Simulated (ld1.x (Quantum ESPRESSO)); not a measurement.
# Pseudopotential generation for arsenic: RRKJ, PBE

Task: generate the file, and judge it by its errors in other configurations, its logarithmic derivatives, its ghosts and its cutoff.

Method: ld1.x (Quantum ESPRESSO) 7.5, PBE, scalar-relativistic.

## Step 1: Starting point

Typed settings, in words:

- element: arsenic (As, Z = 33)
- type: norm-conserving RRKJ (Kleinman–Bylander form)
- frozen core: [Ar]
- valence charge: 15
- reference configuration: 3d10 4s2 4p3
- partial waves: 4p (bound): rc 1.60 bohr; 3d (bound): rc 1.00 bohr; 4s (bound): rc 1.15 bohr
- local potential: the s channel
- core correction: Bessel-smoothed model core inside 0.90 bohr

An earlier all-electron run gives the scale for the radii.

All-electron outer shells of the reference configuration (PBE, scalar-relativistic, ld1.x):

```csv
shell,level (eV),outermost node (bohr),outermost maximum (bohr)
3s,-190.31,0.25,0.52
3p,-133.68,0.22,0.52
3d,-40.65,–,0.47
4s,-14.49,0.73,1.61
4p,-5.19,0.78,2.00
```

## Step 2: The generation run

File As.in:

```
 &input
   title='As', zed=33., rel=1, dft='PBE', iswitch=3,
   config='[Ar] 3d10 4s2 4p3',
   nld=3, rlderiv=1.75, eminld=-5.0, emaxld=5.0, deld=0.02
 /
 &inputp
   pseudotype=2, tm=.false., lloc=0,
   nlcc=.true., new_core_ps=.true., rcore=0.90,
   file_pseudopw='As.UPF', file_wfcaegen='ae.wfc', file_wfcncgen='nc.wfc', file_beta='beta', file_chi='chi'
 /
3
4P  2  1   3.00   0.00  1.60  1.60  0.0
3D  3  2  10.00   0.00  1.00  1.00  0.0
4S  1  0   2.00   0.00  1.15  1.15  0.0
 &test
   configts(1)='3d10 4s2 4p3'
 /
```

Run with:

```bash
$ ld1.x < As.in > As.out
```

What the program wrote to As.out (without the banner and most projector matrices):

```text
     Program LD1 v.7.5
     --------------------------- All-electron run ----------------------------

     As
     scalar relativistic calculation

     atomic number is 33.00
     dft =PBE   lsd =0 sic =0 latt =0  beta=0.20 tr2=1.0E-14
     Exchange-correlation= PBE
                           (   1   4   3   4   0   0   0)
     mesh =1209 r(mesh) =  99.83237 a.u. xmin = -7.00 dx = 0.01250
     1 Ry =  13.60569312 eV, c = 137.03599908

     n l     nl                  e(Ry)          e(Ha)          e(eV)
     1 0     1S 1( 2.00)      -861.3695      -430.6848    -11719.5295
     2 0     2S 1( 2.00)      -109.2749       -54.6374     -1486.7602
     2 1     2P 1( 6.00)       -95.8167       -47.9084     -1303.6530
     3 0     3S 1( 2.00)       -13.9872        -6.9936      -190.3057
     3 1     3P 1( 6.00)        -9.8251        -4.9126      -133.6776
     3 2     3D 1(10.00)        -2.9874        -1.4937       -40.6457
     4 0     4S 1( 2.00)        -1.0653        -0.5326       -14.4939
     4 1     4P 1( 3.00)        -0.3818        -0.1909        -5.1949

     final scf error:  5.2E-15 reached in  40 iterations

     Etot =   -4521.616832 Ry,   -2260.808416 Ha,  -61519.731037 eV

     Ekin =    4608.673546 Ry,    2304.336773 Ha,   62704.197967 eV
     Encl =  -10898.739009 Ry,   -5449.369505 Ha, -148284.898385 eV
     Eh   =    1935.664236 Ry,     967.832118 Ha,   26336.053587 eV
     Exc  =    -167.215605 Ry,     -83.607802 Ha,   -2275.084206 eV

     normalization and overlap integrals

     s(1S/1S) =  1.000000  <r> =   0.0455  <r2> =    0.0028  r(max) =   0.0296
     s(2S/2S) =  1.000000  <r> =   0.2028  <r2> =    0.0485  r(max) =   0.1701
     s(2P/2P) =  1.000000  <r> =   0.1772  <r2> =    0.0385  r(max) =   0.1358
     s(3S/3S) =  1.000000  <r> =   0.5983  <r2> =    0.4125  r(max) =   0.5239
     s(3P/3P) =  1.000000  <r> =   0.6172  <r2> =    0.4477  r(max) =   0.5239
     s(3D/3D) =  1.000000  <r> =   0.6783  <r2> =    0.5823  r(max) =   0.4740
     s(4S/4S) =  1.000000  <r> =   1.9394  <r2> =    4.3371  r(max) =   1.6136
     s(4P/4P) =  1.000000  <r> =   2.5548  <r2> =    7.7624  r(max) =   1.9957

     ------------------------ End of All-electron run ------------------------

     --------------------- Generating NC pseudopotential ---------------------

      Generating local pot.: lloc=0, matching radius rcloc =   1.1500

      Computing core charge for nlcc:

       r > 0.91 : true rho core
      Core charge pseudized with two Bessel functions
      Integrated core pseudo-charge :   9.25

      Wfc   4P  rcut= 1.614  Estimated cut-off energy=       65.61 Ry
      This function has    0 nodes for 0 < r <    1.614

      Wfc   3D  rcut= 1.003  Estimated cut-off energy=      234.11 Ry
      This function has    0 nodes for 0 < r <    1.003

     ------------------- End of pseudopotential generation -------------------

     [... the all-electron block is printed once more ...]


     Computing logarithmic derivative in   1.75026

       Warning: n=3, l=2 expected 0 nodes, found 1
       Setting wfc to zero for this iteration
       (This warning will only be printed once per wavefunction)

     Computing logarithmic derivative in   1.75026
     Computing the partial wave expansion
       no projector for channel:   0
     R is outside the sphere for l=    1 j= 0.00
     R is outside the sphere for l=    2 j= 0.00

     ---------------------- Testing the pseudopotential ----------------------

     As
     scalar relativistic calculation

     atomic number is 33.00   valence charge is 15.00
     dft =PBE   lsd =0 sic =0 latt =0  beta=0.20 tr2=1.0E-14
     mesh =1209 r(mesh) =  99.83237 xmin = -7.00 dx = 0.01250

     n l     nl             e AE (Ry)        e PS (Ry)    De AE-PS (Ry)
     3 2     3D   1(10.00)       -2.98741       -2.98742        0.00001
     1 0     4S   1( 2.00)       -1.06528       -1.06527       -0.00002
     2 1     4P   1( 3.00)       -0.38182       -0.38182        0.00000

     eps = 7.0E-15  iter = 24

     Etot =   -4521.616832 Ry,   -2260.808416 Ha,  -61519.731037 eV
     Etotps =  -241.667078 Ry,    -120.833539 Ha,   -3288.048095 eV

     Ekin =     259.124426 Ry,     129.562213 Ha,    3525.567420 eV
     Encl =    -324.544532 Ry,    -162.272266 Ha,   -4415.653305 eV
     Ehrt =     189.728677 Ry,      94.864339 Ha,    2581.390156 eV
     Ecxc =     -57.854833 Ry,     -28.927416 Ha,    -787.155100 eV
     (Ecc =     -23.022549 Ry,     -11.511274 Ha,    -313.237731 eV)
     Epseu=    -308.120816 Ry,    -154.060408 Ha,   -4192.197266 eV

     ---------------------- End of pseudopotential test ----------------------
```

Run time: 1.7 s. Hardware: 1 thread of Neoverse-V1, shared host. (Generation and the later configuration tests together.)

All-electron and pseudo partial waves u(r) = r·R(r), from the program's wave files:

| r (bohr) | 4p AE | 4p PS |
| --- | --- | --- |
| 0.080 | 0.1569 | 0.0013 |
| 0.160 | 0.1150 | 0.0053 |
| 0.240 | -0.0517 | 0.0126 |
| 0.320 | -0.1963 | 0.0239 |
| 0.400 | -0.2702 | 0.0401 |
| 0.480 | -0.2761 | 0.0619 |
| 0.560 | -0.2323 | 0.0897 |
| 0.640 | -0.1581 | 0.1235 |
| 0.720 | -0.0683 | 0.1629 |
| 0.800 | 0.0267 | 0.2070 |
| 0.880 | 0.1205 | 0.2545 |
| 0.960 | 0.2089 | 0.3040 |
| 1.040 | 0.2898 | 0.3539 |
| 1.120 | 0.3621 | 0.4027 |
| 1.200 | 0.4254 | 0.4493 |
| 1.280 | 0.4800 | 0.4926 |
| 1.360 | 0.5263 | 0.5319 |
| 1.440 | 0.5649 | 0.5667 |
| 1.520 | 0.5964 | 0.5967 |
| 1.600 | 0.6213 | 0.6213 |
| 1.680 | 0.6403 | 0.6403 |
| 1.760 | 0.6540 | 0.6540 |
| 1.840 | 0.6629 | 0.6629 |
| 1.920 | 0.6677 | 0.6677 |
| 2.000 | 0.6688 | 0.6688 |
| 2.080 | 0.6666 | 0.6666 |

## Step 3: Configuration tests

File As.test.in:

```
 &input
   title='As', zed=33., rel=1, dft='PBE', iswitch=2,
   config='[Ar] 3d10 4s2 4p3'
 /
 &test
   file_pseudo='As.UPF', nconf=8,
   configts(1)='3d10 4s2 4p3',
   configts(2)='3d10 4s2 4p2',
   configts(3)='3d10 4s2 4p1',
   configts(4)='3d10 4s2 4p0',
   configts(5)='3d10 4s1 4p4',
   configts(6)='3d9 4s2 4p3',
   configts(7)='3d10 4s1 4p3',
   configts(8)='3d10 4s1 4p0'
 /
```

Run with:

```bash
$ ld1.x < As.test.in > As.test.out
```

As.test.out, the pseudopotential blocks, each with the warnings that came before it:

```text
     Warning: n=3, l=2 expected 0 nodes, found 1
     ---------------------- Testing the pseudopotential ----------------------

     As
     scalar relativistic calculation

     atomic number is 33.00   valence charge is 15.00
     dft =PBE   lsd =0 sic =0 latt =0  beta=0.20 tr2=1.0E-14
     mesh =1209 r(mesh) =  99.83237 xmin = -7.00 dx = 0.01250

     n l     nl             e AE (Ry)        e PS (Ry)    De AE-PS (Ry)
     3 2     3D   1(10.00)       -2.98741       -2.98742        0.00001
     1 0     4S   1( 2.00)       -1.06528       -1.06526       -0.00002
     2 1     4P   1( 3.00)       -0.38182       -0.38182        0.00000

     eps = 8.8E-15  iter = 32

     Etot =   -4521.616832 Ry,   -2260.808416 Ha,  -61519.731037 eV
     Etotps =  -241.667076 Ry,    -120.833538 Ha,   -3288.048068 eV

     Ekin =     259.124431 Ry,     129.562216 Ha,    3525.567494 eV
     Encl =    -324.544530 Ry,    -162.272265 Ha,   -4415.653284 eV
     Ehrt =     189.728676 Ry,      94.864338 Ha,    2581.390146 eV
     Ecxc =     -57.854833 Ry,     -28.927416 Ha,    -787.155102 eV
     (Ecc =     -23.022549 Ry,     -11.511274 Ha,    -313.237731 eV)
     Epseu=    -308.120820 Ry,    -154.060410 Ha,   -4192.197320 eV

     ---------------------- End of pseudopotential test ----------------------

     ---------------------- Testing the pseudopotential ----------------------

     As
     [...]
     n l     nl             e AE (Ry)        e PS (Ry)    De AE-PS (Ry)
     3 2     3D   1(10.00)       -3.70427       -3.69767       -0.00660  !
     1 0     4S   1( 2.00)       -1.71657       -1.71664        0.00007
     2 1     4P   1( 2.00)       -0.98044       -0.98069        0.00025

     eps = 4.9E-15  iter = 17

     Etot =   -4520.944389 Ry,   -2260.472195 Ha,  -61510.581986 eV
     Etotps =  -240.994400 Ry,    -120.497200 Ha,   -3278.895844 eV
     dEtot_ae =       0.672443 Ry
     dEtot_ps =       0.672676 Ry,   Delta E=      -0.000233 Ry

     [...]
     ---------------------- End of pseudopotential test ----------------------

     ---------------------- Testing the pseudopotential ----------------------

     As
     [...]
     n l     nl             e AE (Ry)        e PS (Ry)    De AE-PS (Ry)
     3 2     3D   1(10.00)       -4.55237       -4.53186       -0.02052  !
     1 0     4S   1( 2.00)       -2.45831       -2.45778       -0.00053
     2 1     4P   1( 1.00)       -1.66610       -1.66590       -0.00020

     eps = 9.2E-15  iter = 17

     Etot =   -4519.627442 Ry,   -2259.813721 Ha,  -61492.664003 eV
     Etotps =  -239.677113 Ry,    -119.838557 Ha,   -3260.973249 eV
     dEtot_ae =       1.989390 Ry
     dEtot_ps =       1.989962 Ry,   Delta E=      -0.000572 Ry

     [...]
     ---------------------- End of pseudopotential test ----------------------

     ---------------------- Testing the pseudopotential ----------------------

     As
     [...]
     n l     nl             e AE (Ry)        e PS (Ry)    De AE-PS (Ry)
     3 2     3D   1(10.00)       -5.50623       -5.46036       -0.04587  !
     1 0     4S   1( 2.00)       -3.26556       -3.26218       -0.00338
     2 1     4P   1( 0.00)       -2.41608       -2.41276       -0.00332

     eps = 9.5E-15  iter = 17

     Etot =   -4517.591313 Ry,   -2258.795657 Ha,  -61464.961066 eV
     Etotps =  -237.642111 Ry,    -118.821055 Ha,   -3233.285632 eV
     dEtot_ae =       4.025519 Ry
     dEtot_ps =       4.024965 Ry,   Delta E=       0.000554 Ry

     [...]
     ---------------------- End of pseudopotential test ----------------------

     ---------------------- Testing the pseudopotential ----------------------

     As
     [...]
     n l     nl             e AE (Ry)        e PS (Ry)    De AE-PS (Ry)
     3 2     3D   1(10.00)       -3.10880       -3.12492        0.01611  !
     1 0     4S   1( 1.00)       -1.12970       -1.13098        0.00128
     2 1     4P   1( 4.00)       -0.42908       -0.42915        0.00007

     eps = 7.3E-15  iter = 24

     Etot =   -4520.924689 Ry,   -2260.462344 Ha,  -61510.313946 eV
     Etotps =  -240.974360 Ry,    -120.487180 Ha,   -3278.623187 eV
     dEtot_ae =       0.692143 Ry
     dEtot_ps =       0.692716 Ry,   Delta E=      -0.000573 Ry

     [...]
     ---------------------- End of pseudopotential test ----------------------

     ---------------------- Testing the pseudopotential ----------------------

     As
     [...]
     n l     nl             e AE (Ry)        e PS (Ry)    De AE-PS (Ry)
     3 2     3D   1( 9.00)       -4.53032       -4.59230        0.06198  !
     1 0     4S   1( 2.00)       -1.92242       -1.94180        0.01938  !
     2 1     4P   1( 3.00)       -1.11857       -1.10537       -0.01319  !

     eps = 7.6E-15  iter = 27

     Etot =   -4517.880920 Ry,   -2258.940460 Ha,  -61468.901362 eV
     Etotps =  -237.892334 Ry,    -118.946167 Ha,   -3236.690093 eV
     dEtot_ae =       3.735912 Ry
     dEtot_ps =       3.774741 Ry,   Delta E=      -0.038829 Ry

     [...]
     ---------------------- End of pseudopotential test ----------------------

     ---------------------- Testing the pseudopotential ----------------------

     As
     [...]
     n l     nl             e AE (Ry)        e PS (Ry)    De AE-PS (Ry)
     3 2     3D   1(10.00)       -3.82638       -3.83891        0.01253  !
     1 0     4S   1( 1.00)       -1.78309       -1.78511        0.00201
     2 1     4P   1( 3.00)       -1.03360       -1.03402        0.00041

     eps = 6.2E-15  iter = 17

     Etot =   -4520.201533 Ry,   -2260.100767 Ha,  -61500.474919 eV
     Etotps =  -240.250874 Ry,    -120.125437 Ha,   -3268.779658 eV
     dEtot_ae =       1.415299 Ry
     dEtot_ps =       1.416202 Ry,   Delta E=      -0.000903 Ry

     [...]
     ---------------------- End of pseudopotential test ----------------------

     ---------------------- Testing the pseudopotential ----------------------

     As
     [...]
     n l     nl             e AE (Ry)        e PS (Ry)    De AE-PS (Ry)
     3 2     3D   1(10.00)       -6.65894       -6.61497       -0.04397  !
     1 0     4S   1( 1.00)       -4.18762       -4.18708       -0.00054
     2 1     4P   1( 0.00)       -3.27438       -3.26575       -0.00863  !

     eps = 2.3E-15  iter = 14

     Etot =   -4513.868824 Ry,   -2256.934412 Ha,  -61414.314022 eV
     Etotps =  -233.921825 Ry,    -116.960912 Ha,   -3182.668561 eV
     dEtot_ae =       7.748008 Ry
     dEtot_ps =       7.745251 Ry,   Delta E=       0.002757 Ry

     [...]
     ---------------------- End of pseudopotential test ----------------------
```

Excitation and ionisation energies from 3d10 4s2 4p3, with the error of the potential.

| valence configuration | charge | ΔE all-electron (eV) | error AE − PS (meV) |
| --- | --- | --- | --- |
| 3d10 4s2 4p2 | +1 | 9.149 | -3.2 |
| 3d10 4s2 4p1 | +2 | 27.067 | -7.8 |
| 3d10 4s2 4p0 | +3 | 54.770 | +7.5 |
| 3d10 4s1 4p4 | 0 | 9.417 | -7.8 |
| 3d9 4s2 4p3 | +1 | 50.830 | -528 |
| 3d10 4s1 4p3 | +1 | 19.256 | -12 |
| 3d10 4s1 4p0 | +4 | 105.417 | +38 |

## Step 4: Scattering by logarithmic derivatives

Taken from the files of the generation run. The phase is arctan(r·u′/u) with u = r·R, unwrapped, with energies in Ry. A pole is an energy at which the radial function vanishes at the test radius. The pseudo phase is shifted by a multiple of π to meet the all-electron one at the reference energy. Levels narrower than the energy grid can be missing from the poles. The last column is the largest difference on the grid between −1 and +1 Ry.

| channel | radius (bohr) | reference (Ry) | poles AE | poles PS | window around the reference with phases within 0.05 rad (Ry) | largest difference near zero (rad) |
| --- | --- | --- | --- | --- | --- | --- |
| s | 1.75 | -1.07 | 3.43 | 1.91 | below 1.1 | 0.044 |
| p | 1.75 | -0.38 | none | none | below 4.9 | 0.027 |
| d | 1.75 | -2.99 | -2.82 | -2.82 | below 0.1 | 0.111 |

Phases (rad) along the scan:

| E (Ry) | d AE | d PS | p AE | p PS |
| --- | --- | --- | --- | --- |
| -5.00 | 1.297 | 1.301 | 1.279 | 1.288 |
| -4.48 | 1.270 | 1.275 | 1.258 | 1.266 |
| -3.96 | 1.222 | 1.229 | 1.231 | 1.240 |
| -3.44 | 1.061 | 1.072 | 1.198 | 1.207 |
| -2.92 | -1.435 | -1.434 | 1.155 | 1.164 |
| -2.40 | -1.753 | -1.746 | 1.098 | 1.106 |
| -1.88 | -1.825 | -1.813 | 1.016 | 1.023 |
| -1.36 | -1.873 | -1.855 | 0.893 | 0.898 |
| -0.84 | -1.918 | -1.893 | 0.691 | 0.693 |
| -0.32 | -1.970 | -1.934 | 0.346 | 0.346 |
| 0.20 | -2.036 | -1.981 | -0.172 | -0.164 |
| 0.72 | -2.127 | -2.040 | -0.673 | -0.651 |
| 1.24 | -2.263 | -2.119 | -0.996 | -0.966 |
| 1.76 | -2.482 | -2.228 | -1.186 | -1.153 |
| 2.28 | -2.849 | -2.388 | -1.304 | -1.269 |
| 2.80 | -3.368 | -2.632 | -1.384 | -1.346 |
| 3.32 | -3.839 | -2.991 | -1.442 | -1.402 |
| 3.84 | -4.139 | -3.421 | -1.486 | -1.443 |
| 4.36 | -4.319 | -3.795 | -1.522 | -1.476 |
| 4.88 | -4.433 | -4.054 | -1.552 | -1.502 |

## Step 5: Cutoff and ghost test in a Bessel basis

This step uses the generator's waves and projectors in a separate script. Basis: spherical Bessel functions vanishing at 20 bohr, q² up to the cutoff; potential fixed at the reference.

All-electron valence levels (Ry): 4p -0.3818, 3d -2.9874, 4s -1.0653. The lowest levels of each channel (Ry) by cutoff; the last column sums, over occupied levels, occupation times the distance from the level at 400 Ry. A positive value at high cutoff is not a bound level.

| cutoff (Ry) | p #1 | p #2 | d #1 | s #1 | f #1 | Σ f·Δε (mRy) |
| --- | --- | --- | --- | --- | --- | --- |
| 8 | -0.3812 | 0.0253 | 0.0596 | -0.8580 | 0.1127 | 30886.7 |
| 18 | -0.4097 | -0.2936 | 0.0594 | -0.9334 | 0.1127 | 30815.8 |
| 35 | -2.5281 | -0.3814 | 0.0594 | -0.9836 | 0.1127 | 30633.0 |
| 55 | -8.5889 | -0.3818 | 0.0586 | -1.0557 | 0.1127 | 30479.6 |
| 90 | -16.1501 | -0.3818 | -1.5764 | -1.0623 | 0.1127 | 14115.9 |
| 140 | -17.7112 | -0.3819 | -2.9330 | -1.0634 | 0.1127 | 547.7 |
| 230 | -18.2312 | -0.3819 | -2.9868 | -1.0647 | 0.1127 | 7.5 |
| 400 | -18.3829 | -0.3819 | -2.9874 | -1.0652 | 0.1127 | 0.0 |

The sum stays within 10 mRy from 230 Ry and within 1 mRy only somewhere over 300 Ry. The sum leaves out empty levels, which can need more. Ghost test: ghost state, bound below the all-electron valence or empty levels of the same l: p at -250.1 eV.

## Step 6: Results

```
                                                quantity                      value
               cutoffs for 10 and 1 mRy, occupied levels     230 Ry and over 300 Ry
                                            bound ghosts            p at -250.11 eV
                            largest test error (AE − PS)  -528 meV, for 3d9 4s2 4p3
largest phase difference near zero energy, channels read                  0.111 rad
```

It has a bound ghost (p), a state that the atom doesn't have, and that rules the file out. The worst unpolarised test, 3d9 4s2 4p3, is off by 528 meV on 50.8 eV; by total energies transferability rates as poor. That test lies far up in energy; among those under 40 eV, nearer to bonding, the largest error is 12 meV. The potential is very hard: the looser tolerance needs 230 Ry. The tighter tolerance needs over 300 Ry, and converged work needs a cutoff nearer that. The slowest occupied level is 3d: taken alone it needs 230 Ry to come within 1 mRy, against 180 Ry for 4s. Near zero energy the largest phase difference among the channels read is 0.11 rad, in the d channel. In the s channel the atom's pole at 3.43 Ry sits lower, at 1.91 Ry, in the pseudo curve.
